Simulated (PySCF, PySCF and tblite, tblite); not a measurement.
# C₆H₁₀NO₂S−: a path driven as rotation about a bond, and NMR exchange

How fast is rotation about a bond in C₆H₁₀NO₂S− (`C=CN1CC(C[S@@](=O)[O-])C1`), and when do the exchanging lines merge?

Programs: PySCF 2.14.0 with density-fitted response routines of our own, and tblite 0.8.0. All values are computed, except where a source is named. Atoms count from 0 throughout.

### 1 The molecule as given

20 atoms, charge -1, multiplicity 1; geometry from: force field or distance geometry start.

Bonds of the start (Å): C0–C1 1.33, C0–H10 1.09, C0–H11 1.08, C1–H12 1.07, C1–N2 1.39, C3–C4 1.55, C3–H13 1.10, C3–H14 1.08, C4–C5 1.51, C4–C9 1.54, C4–H15 1.10, C5–H16 1.10, C5–H17 1.10, C5–S6 1.85, C9–H18 1.09, C9–H19 1.09, N2–C3 1.44, N2–C9 1.43, S6–O7 1.50, S6–O8 1.51.

### 2 GFN2-xTB relaxation, start minimum

Job settings and geometry (Å):

```
{"job": {"xc": "GFN2-xTB", "basis": "xTB", "kind": "relax"}, "charge": -1, "multiplicity": 1}
C     -3.397800     0.244900     0.503100
C     -2.392700     0.251300    -0.369600
N     -1.060200     0.519300    -0.103000
C      0.040800     0.080500    -0.922400
C      0.939800     0.370800     0.307000
C      1.993300    -0.649900     0.669700
S      3.425300    -0.674400    -0.505700
O      2.743000    -1.056500    -1.785700
O      3.901300     0.751000    -0.422900
C     -0.363300     0.272200     1.121600
H     -4.415300     0.020100     0.170000
H     -3.254500     0.477000     1.552600
H     -2.572500     0.030700    -1.400500
H     -0.048000    -0.982200    -1.198700
H      0.202600     0.705200    -1.794000
H      1.331700     1.400700     0.302600
H      2.415700    -0.425100     1.663700
H      1.591200    -1.671700     0.695700
H     -0.584000    -0.708600     1.547500
H     -0.501500     1.055500     1.874100
```

Run with:

```sh
> OMP_NUM_THREADS=1 python ens_run.py task.json out
```

This one command runs the whole study; its stages follow in the order run.

Standard output:

```text
step      E/eV     max force
  0    -882.27932    2.049
  1    -882.37638    1.103
  2    -882.41800    0.533
  3    -882.45001    0.322
  4    -882.46640    0.349
  5    -882.47947    0.269
  6    -882.48839    0.211
  7    -882.49782    0.264
  8    -882.50650    0.268
  9    -882.51277    0.218
 10    -882.51708    0.172
 11    -882.52112    0.209
 12    -882.52590    0.224
 13    -882.53190    0.318
 14    -882.53891    0.313
 15    -882.54569    0.284
 16    -882.55134    0.306
 17    -882.55612    0.213
 18    -882.55998    0.125
 19    -882.56284    0.108
 20    -882.56485    0.138
 21    -882.56638    0.108
 22    -882.56784    0.102
 23    -882.56929    0.112
 24    -882.57066    0.118
 25    -882.57196    0.115
 26    -882.57334    0.074
 27    -882.57491    0.100
 28    -882.57643    0.094
 29    -882.57748    0.062
 30    -882.57808    0.052
 31    -882.57854    0.055
 32    -882.57901    0.059
 33    -882.57945    0.047
 34    -882.57978    0.048
 35    -882.58004    0.033
 36    -882.58031    0.047
 37    -882.58060    0.054
 38    -882.58086    0.037
 39    -882.58111    0.042
 40    -882.58140    0.043
 41    -882.58182    0.075
 42    -882.58237    0.086
 43    -882.58293    0.061
 44    -882.58342    0.043
 45    -882.58391    0.057
 46    -882.58445    0.070
 47    -882.58495    0.063
 48    -882.58532    0.041
 49    -882.58559    0.032
 50    -882.58586    0.040
 51    -882.58614    0.049
 52    -882.58637    0.034
 53    -882.58653    0.025
 54    -882.58667    0.027
 55    -882.58681    0.032
 56    -882.58694    0.029
 57    -882.58703    0.019
 58    -882.58709    0.020
 59    -882.58719    0.027
 60    -882.58735    0.036
 61    -882.58761    0.047
 62    -882.58791    0.040
 63    -882.58817    0.041
 64    -882.58841    0.038
 65    -882.58869    0.034
 66    -882.58907    0.047
 67    -882.58952    0.045
 68    -882.58995    0.052
 69    -882.59034    0.051
 70    -882.59068    0.056
 71    -882.59094    0.041
 72    -882.59111    0.028
 73    -882.59122    0.026
 74    -882.59130    0.021
 75    -882.59139    0.021
 76    -882.59147    0.019
 77    -882.59154    0.014
 78    -882.59160    0.014
 79    -882.59165    0.018
 80    -882.59173    0.020
 81    -882.59183    0.022
 82    -882.59193    0.021
 83    -882.59203    0.023
 84    -882.59212    0.022
 85    -882.59221    0.018
 86    -882.59228    0.017
 87    -882.59235    0.016
 88    -882.59241    0.017
 89    -882.59247    0.017
 90    -882.59253    0.017
 91    -882.59259    0.015
 92    -882.59263    0.016
 93    -882.59268    0.016
 94    -882.59272    0.014
 95    -882.59276    0.014
 96    -882.59279    0.011
 97    -882.59282    0.009
 98    -882.59283    0.008
 99    -882.59285    0.011
100    -882.59286    0.011
101    -882.59288    0.008
102    -882.59289    0.007
103    -882.59289    0.007
104    -882.59290    0.007
105    -882.59291    0.007
106    -882.59292    0.006
107    -882.59293    0.005
108    -882.59293    0.006
109    -882.59294    0.007
110    -882.59295    0.009
111    -882.59296    0.007
112    -882.59297    0.005
113    -882.59297    0.005
114    -882.59298    0.006
115    -882.59298    0.007
116    -882.59299    0.007
117    -882.59300    0.007
118    -882.59300    0.006
119    -882.59301    0.005
120    -882.59301    0.005
121    -882.59302    0.004
122    -882.59302    0.004
123    -882.59302    0.004
124    -882.59302    0.005
125    -882.59303    0.005
126    -882.59303    0.004
127    -882.59303    0.003
128    -882.59303    0.003
129    -882.59304    0.003
```

The energy fell by 0.314 eV, and the atoms moved 0.26 Å (root mean square).

### 3 Relaxed scan, rotation

Job settings and geometry (Å):

```
{"job": {"xc": "GFN2-xTB", "basis": "xTB", "coordinate": [["t", [0, 1, 2, 3], 0.25], ["t", [0, 1, 2, 9], 0.25], ["t", [12, 1, 2, 3], 0.25], ["t", [12, 1, 2, 9], 0.25]], "kind": "drive"}, "charge": -1, "multiplicity": 1}
C     -3.324961     0.033435     0.524944
C     -2.341869     0.118292    -0.376069
N     -1.074820     0.533667    -0.138853
C      0.120076     0.233169    -0.914093
C      0.957797     0.376494     0.367800
C      1.833787    -0.790865     0.704477
S      3.334781    -0.750522    -0.553601
O      2.652546    -1.081379    -1.835818
O      3.725973     0.684745    -0.466816
C     -0.374811     0.548154     1.130780
H     -4.321591    -0.248896     0.237183
H     -3.162276     0.257408     1.564896
H     -2.532702    -0.105904    -1.420315
H      0.150510    -0.769072    -1.347651
H      0.326246     0.962372    -1.700008
H      1.576695     1.276538     0.365003
H      2.257996    -0.705015     1.705625
H      1.329858    -1.749296     0.586482
H     -0.632106    -0.295251     1.784145
H     -0.506276     1.482604     1.687000
```

Standard output:

```text
point  coordinate     E/eV
  0     12.600     -882.55959
  1     27.200     -882.47319
  2     42.100     -882.35356
  3     57.200     -882.23337
  4     72.700     -882.14845
  5     88.100     -882.11624
  6    103.600     -882.13916
  7    119.000     -882.20964
  8    134.200     -882.31700
  9    149.100     -882.42965
 10    163.700     -882.51493
 11    178.300     -882.55963
```

The highest point is number 5, 10.2 kcal/mol above the first.

### 4 Nudged elastic band, leg 1

Changed since step 3:

```diff
@@ -1,2 +1,2 @@
-{"job": {"xc": "GFN2-xTB", "basis": "xTB", "coordinate": [["t", [0, 1, 2, 3], 0.25], ["t", [0, 1, 2, 9], 0.25], ["t", [12, 1, 2, 3], 0.25], ["t", [12, 1, 2, 9], 0.25]], "kind": "drive"}, "charge": -1, "multiplicity": 1}
+{"job": {"xc": "GFN2-xTB", "basis": "xTB", "kind": "neb"}, "charge": -1, "multiplicity": 1}
 C     -3.324961     0.033435     0.524944
```

Standard output:

```text
image   E - E0 / eV
  0       0.0000
  1       0.1503
  2       0.3995
  3       0.4779
  4       0.3699
  5       0.1474
  6       0.0304
```

The highest point is number 3, 11.0 kcal/mol above the first.

### 5 Saddle search, leg 1

Job settings and geometry (Å):

```
{"job": {"xc": "GFN2-xTB", "basis": "xTB", "kind": "saddle"}, "charge": -1, "multiplicity": 1}
C     -3.466754     0.337854    -0.146089
C     -2.251395    -0.153175     0.017638
N     -1.113173     0.658444     0.141560
C     -0.006519     0.405427    -0.808662
C      0.993138     0.346479     0.353488
C      1.892191    -0.852146     0.414068
S      3.306402    -0.655129    -0.919781
O      2.545935    -0.850322    -2.186002
O      3.709069     0.763012    -0.701157
C     -0.234428     0.367973     1.284026
H     -4.328374    -0.301320    -0.253459
H     -3.635228     1.400603    -0.182994
H     -2.100056    -1.239491     0.067558
H     -0.085995    -0.535771    -1.358622
H      0.116541     1.221787    -1.520161
H      1.607679     1.246615     0.420590
H      2.384588    -0.925443     1.385576
H      1.371580    -1.782646     0.187211
H     -0.428606    -0.604631     1.759053
H     -0.276596     1.151879     2.046161
```

Standard output:

```text
step      E/eV     max force
  0    -882.11516   0.0390
  1    -882.11941   0.0707
  2    -882.11985   0.0876
  3    -882.12051   0.0395
  4    -882.12051   0.0333
  5    -882.12054   0.0174
  6    -882.12057   0.0022
lowest wavenumbers (cm-1): -133.6 26.4 44.0 70.1 112.3 223.1
```

Point group C1; 1 imaginary mode, 134i cm⁻¹, carried by C0, H12, H11, C1. Steps downhill from it reached both ends.

### 6 Saddle search, other pyramid

Job settings and geometry (Å):

```
{"job": {"xc": "GFN2-xTB", "basis": "xTB", "kind": "saddle"}, "charge": -1, "multiplicity": 1}
C     -3.462427     0.407151    -0.158864
C     -2.265932    -0.135098    -0.019079
N     -1.099988     0.630169     0.133246
C     -1.116548     1.650455     1.202036
C     -0.536273     2.684689     0.229860
C     -1.204287     4.025091     0.197818
S     -0.734947     4.960949     1.851413
O     -1.479969     4.163660     2.865753
O      0.735416     4.725197     1.900821
C     -0.850885     1.664808    -0.881630
H     -4.349743    -0.192283    -0.280311
H     -3.586740     1.476215    -0.161700
H     -2.151062    -1.227052    -0.021548
H     -2.117551     1.916486     1.554249
H     -0.500832     1.376620     2.057474
H      0.534656     2.833224     0.381750
H     -0.839748     4.640089    -0.626698
H     -2.291786     3.957170     0.165033
H     -1.742788     1.933043    -1.466413
H     -0.044063     1.389796    -1.567557
```

Standard output:

```text
step      E/eV     max force
  0    -882.01669   0.4507
  1    -882.04965   0.1791
  2    -882.05691   0.0714
  3    -882.05644   0.0445
  4    -882.05671   0.0119
  5    -882.05675   0.0073
  6    -882.05677   0.0035
lowest wavenumbers (cm-1): -163.9 23.4 39.5 71.4 111.3 241.8
```

Point group C1; 1 imaginary mode, 164i cm⁻¹, carried by H12, H11, C0, C1. Steps downhill from it reached both ends.

### 7 Shieldings, start: PBE0/pcSseg-1

Job settings and geometry (Å):

```
{"job": {"kind": "nmr", "xc": "PBE0", "basis": "pcSseg-1", "pop": false}, "charge": -1, "multiplicity": 1}
C     -3.324961     0.033435     0.524944
C     -2.341869     0.118292    -0.376069
N     -1.074820     0.533667    -0.138853
C      0.120076     0.233169    -0.914093
C      0.957797     0.376494     0.367800
C      1.833787    -0.790865     0.704477
S      3.334781    -0.750522    -0.553601
O      2.652546    -1.081379    -1.835818
O      3.725973     0.684745    -0.466816
C     -0.374811     0.548154     1.130780
H     -4.321591    -0.248896     0.237183
H     -3.162276     0.257408     1.564896
H     -2.532702    -0.105904    -1.420315
H      0.150510    -0.769072    -1.347651
H      0.326246     0.962372    -1.700008
H      1.576695     1.276538     0.365003
H      2.257996    -0.705015     1.705625
H      1.329858    -1.749296     0.586482
H     -0.632106    -0.295251     1.784145
H     -0.506276     1.482604     1.687000
```

Standard output:

```text
coarse grid: 17576 points
cycle   1  E = -836.9288577736  dE =  1.871e+00  |g| = 1.188e+00  |ddm| = 4.345e+00
cycle   2  E = -836.2587485523  dE =  6.701e-01  |g| = 2.178e+00  |ddm| = 4.304e+00
cycle   3  E = -837.1938261899  dE = -9.351e-01  |g| = 2.411e-01  |ddm| = 3.294e+00
cycle   4  E = -837.2060732578  dE = -1.225e-02  |g| = 1.065e-01  |ddm| = 3.869e-01
cycle   5  E = -837.2087837664  dE = -2.711e-03  |g| = 2.603e-02  |ddm| = 1.400e-01
cycle   6  E = -837.2089415464  dE = -1.578e-04  |g| = 7.313e-03  |ddm| = 3.812e-02
cycle   7  E = -837.2089523369  dE = -1.079e-05  |g| = 2.931e-03  |ddm| = 9.101e-03
cycle   8  E = -837.2089540671  dE = -1.730e-06  |g| = 8.238e-04  |ddm| = 3.301e-03
final grid: 166128 points
cycle   9  E = -837.2915926104  dE = -4.749e-05  |g| = 1.237e-02  |ddm| = 4.244e-02
cycle  10  E = -837.2915438496  dE =  4.876e-05  |g| = 1.949e-02  |ddm| = 3.557e-02
cycle  11  E = -837.2916256274  dE = -8.178e-05  |g| = 2.621e-03  |ddm| = 2.421e-02
cycle  12  E = -837.2916271054  dE = -1.478e-06  |g| = 2.942e-04  |ddm| = 2.619e-03
cycle  13  E = -837.2916271214  dE = -1.603e-08  |g| = 1.513e-04  |ddm| = 4.711e-04
cycle  14  E = -837.2916271258  dE = -4.380e-09  |g| = 5.737e-05  |ddm| = 1.835e-04
cycle  15  E = -837.2916271263  dE = -5.380e-10  |g| = 2.484e-05  |ddm| = 7.693e-05
converged SCF energy = -837.2916271263

GIAO shielding tensors (ppm)
atom      isotropic    diamagn.    paramagn.     s11        s22        s33       span
  0 C      115.467     254.741    -139.274     37.076    136.667    172.658    135.582
  1 C       37.037     250.828    -213.791    -73.903     54.260    130.755    204.659
  2 N      172.174     331.243    -159.069    131.288    172.284    212.950     81.662
  3 C      123.891     247.976    -124.084     96.535    111.746    163.392     66.857
  4 C      164.510     255.274     -90.764    146.826    160.331    186.371     39.545
  5 C      116.858     249.378    -132.521     89.405    105.644    155.523     66.118
  6 S       45.979    1049.274   -1003.296    -29.015     -4.734    171.685    200.700
  7 O      116.015     406.220    -290.205     24.521     59.156    264.369    239.848
  8 O      120.566     406.142    -285.576     17.837     63.128    280.733    262.896
  9 C      126.772     250.310    -123.538    106.857    116.015    157.445     50.588
 10 H       28.646      29.145      -0.500     26.500     26.782     32.656      6.156
 11 H       28.848      33.110      -4.262     26.036     26.594     33.914      7.877
 12 H       25.645      31.298      -5.653     23.057     25.028     28.850      5.793
 13 H       27.429      33.292      -5.863     22.095     27.845     32.349     10.253
 14 H       27.438      32.543      -5.105     23.359     27.713     31.242      7.883
 15 H       27.791      33.654      -5.863     23.525     27.586     32.264      8.739
 16 H       30.367      32.408      -2.041     28.376     28.943     33.782      5.406
 17 H       30.460      32.693      -2.233     28.751     30.498     32.130      3.379
 18 H       28.678      34.094      -5.416     25.206     29.118     31.709      6.503
 19 H       27.854      32.687      -4.832     24.629     26.063     32.870      8.241
```

Wall time 37 s (1 thread of Arm Neoverse V2, shared host); peak memory 1.1 GiB.

This run: HOMO -0.64 eV, LUMO 4.05 eV.

### 8 Shieldings, saddle of leg 1: PBE0/pcSseg-1

Job settings and geometry (Å):

```
{"job": {"kind": "nmr", "xc": "PBE0", "basis": "pcSseg-1", "pop": false}, "charge": -1, "multiplicity": 1}
C     -3.462427     0.407151    -0.158864
C     -2.265932    -0.135098    -0.019079
N     -1.099988     0.630169     0.133246
C      0.011616     0.328615    -0.792482
C      0.995140     0.320780     0.383995
C      1.949884    -0.831428     0.453498
S      3.275775    -0.588986    -0.965559
O      2.451857    -0.821470    -2.184874
O      3.631664     0.845426    -0.776376
C     -0.250092     0.316857     1.291699
H     -4.349743    -0.192283    -0.280311
H     -3.586740     1.476215    -0.161700
H     -2.151062    -1.227052    -0.021548
H     -0.065355    -0.644944    -1.285528
H      0.152523     1.099058    -1.549072
H      1.565615     1.249580     0.446547
H      2.497687    -0.847610     1.397207
H      1.467673    -1.793785     0.281208
H     -0.452556    -0.669665     1.733509
H     -0.315539     1.078470     2.074484
```

Standard output:

```text
coarse grid: 17576 points
cycle   1  E = -836.9143573458  dE =  1.804e+00  |g| = 1.183e+00  |ddm| = 4.345e+00
cycle   2  E = -836.2498398775  dE =  6.645e-01  |g| = 2.173e+00  |ddm| = 4.357e+00
cycle   3  E = -837.1768828024  dE = -9.270e-01  |g| = 2.359e-01  |ddm| = 3.335e+00
cycle   4  E = -837.1884435862  dE = -1.156e-02  |g| = 1.084e-01  |ddm| = 3.916e-01
cycle   5  E = -837.1912808876  dE = -2.837e-03  |g| = 2.574e-02  |ddm| = 1.453e-01
cycle   6  E = -837.1914329961  dE = -1.521e-04  |g| = 7.019e-03  |ddm| = 3.866e-02
cycle   7  E = -837.1914421312  dE = -9.135e-06  |g| = 3.280e-03  |ddm| = 9.619e-03
cycle   8  E = -837.1914440256  dE = -1.894e-06  |g| = 8.783e-04  |ddm| = 3.757e-03
final grid: 166128 points
cycle   9  E = -837.2749572707  dE = -5.007e-05  |g| = 1.273e-02  |ddm| = 4.208e-02
cycle  10  E = -837.2749058417  dE =  5.143e-05  |g| = 2.002e-02  |ddm| = 3.757e-02
cycle  11  E = -837.2749927874  dE = -8.695e-05  |g| = 2.704e-03  |ddm| = 2.518e-02
cycle  12  E = -837.2749943613  dE = -1.574e-06  |g| = 3.364e-04  |ddm| = 2.783e-03
cycle  13  E = -837.2749943799  dE = -1.865e-08  |g| = 1.989e-04  |ddm| = 5.647e-04
cycle  14  E = -837.2749943872  dE = -7.315e-09  |g| = 6.913e-05  |ddm| = 2.222e-04
cycle  15  E = -837.2749943880  dE = -7.938e-10  |g| = 2.675e-05  |ddm| = 8.866e-05
converged SCF energy = -837.2749943880

GIAO shielding tensors (ppm)
atom      isotropic    diamagn.    paramagn.     s11        s22        s33       span
  0 C       74.426     253.089    -178.663    -33.119    102.364    154.032    187.151
  1 C       22.179     254.055    -231.876    -93.061     55.182    104.415    197.476
  2 N      198.554     328.340    -129.787    148.764    217.743    229.153     80.389
  3 C      118.229     248.914    -130.685     93.428     97.670    163.588     70.160
  4 C      163.009     253.519     -90.510    143.930    159.982    185.113     41.183
  5 C      114.410     249.451    -135.041     84.982    103.759    154.489     69.507
  6 S       41.771    1049.076   -1007.304    -39.332     -3.996    168.642    207.974
  7 O      111.202     406.055    -294.853     18.269     56.259    259.078    240.809
  8 O      119.142     405.984    -286.841     16.129     64.219    277.079    260.950
  9 C      118.775     250.759    -131.983     96.189    100.931    159.205     63.016
 10 H       27.370      29.220      -1.850     24.547     26.213     31.350      6.803
 11 H       26.819      31.873      -5.055     23.416     25.596     31.444      8.027
 12 H       25.593      31.909      -6.317     23.033     24.040     29.705      6.671
 13 H       27.996      33.301      -5.305     23.193     28.542     32.252      9.059
 14 H       27.481      32.821      -5.340     23.400     27.696     31.346      7.946
 15 H       27.940      33.718      -5.778     23.665     28.133     32.022      8.358
 16 H       30.338      32.215      -1.877     28.187     29.274     33.554      5.368
 17 H       30.602      32.564      -1.961     28.686     30.914     32.206      3.520
 18 H       28.979      33.191      -4.211     25.619     29.483     31.835      6.216
 19 H       27.930      32.376      -4.446     24.534     26.347     32.911      8.377
```

Run time: 38 s. Hardware: 1 thread of Arm Neoverse V2, shared host; peak memory 1.1 GiB.

Key values: HOMO -0.49 eV, LUMO 3.16 eV.

[end of part 1 of 2]
